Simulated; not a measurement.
# LuSi2Rh2: the cost of one run

Computed with an electronic-structure code (reference: DFT r2SCAN, plane waves, PAW, scalar-relativistic, no spin polarisation, unless a step's input says otherwise).

## Step 1: Starting point

The structure is tetragonal, space group I4/mmm (No. 139). Conventional cell: a = 4.022 Å, b = 4.022 Å, c = 9.781 Å, α = 90.00°, β = 90.00°, γ = 90.00°. Si (site symmetry 4mm) has 4 Rh at 2.35 Å and 1 Si at 2.45 Å and 4 Lu at 3.10 Å as nearest neighbours. Rh (site symmetry -4m2) has 4 Si at 2.35 Å as nearest neighbours. Lu (site symmetry 4/mmm) is surrounded by 8 Si at 3.10 Å and 8 Rh at 3.17 Å.

Structure file:

```cif
data_structure
_symmetry_space_group_name_H-M 'I4/mmm'
_symmetry_Int_Tables_number 139
_cell_length_a 4.0224
_cell_length_b 4.0224
_cell_length_c 9.7805
_cell_angle_alpha 90.000
_cell_angle_beta 90.000
_cell_angle_gamma 90.000
_cell_volume 158.25
loop_
_atom_site_label
_atom_site_type_symbol
_atom_site_symmetry_multiplicity
_atom_site_Wyckoff_symbol
_atom_site_fract_x
_atom_site_fract_y
_atom_site_fract_z
_atom_site_occupancy
Si1 Si 4 e 0.50000 0.50000 0.87500 1
Rh1 Rh 4 d 0.50000 0.00000 0.75000 1
Lu1 Lu 2 a 0.00000 0.00000 0.00000 1
```

## Step 2: The reference run

Input file input.yaml:

```yaml
crystal:
  lattice:
    - [0.0, 4.02242614, 0.0]
    - [4.02242614, 0.0, 0.0]
    - [2.01121357, 2.01121357, -4.89026106]
  atoms:
    - { symbol: Si, position: [0.375, 0.375, 0.25] }
    - { symbol: Si, position: [0.625, 0.625, 0.75] }
    - { symbol: Rh, position: [0.75, 0.25, 0.5] }
    - { symbol: Rh, position: [0.25, 0.75, 0.5] }
    - { symbol: Lu, position: [0.0, 0.0, 0.0] }
  symmetry: { tolerance: 0.0003 }
kpoints:
  mp_grid: { grid: [5, 5, 5], shift: [0, 0, 0] }
magnetization:
  spin_polarized: false
scf:
  occupations: { method: fermi_dirac }
hamiltonian:
  pseudopotentials: { kind: paw }
  xc: r2scan
basis:
  ecutwfc: 500
output:
  forces: true
  stress: true
  eigenvalues: true
  write_density: true
  write_potential: true
  elf: true
  volumetric_format: npy
```

Run with:

```bash
> dft run input.yaml --threads 1 --pin off --max-ram 2560MiB --backend cpu --events-out ev --progress --plain --runs-dir out
```

Q: Estimate wall time and peak memory on 1 thread of AMD EPYC 7R43 (Zen 3), shared host.

About 10 s, with a peak of 0.63 GiB.
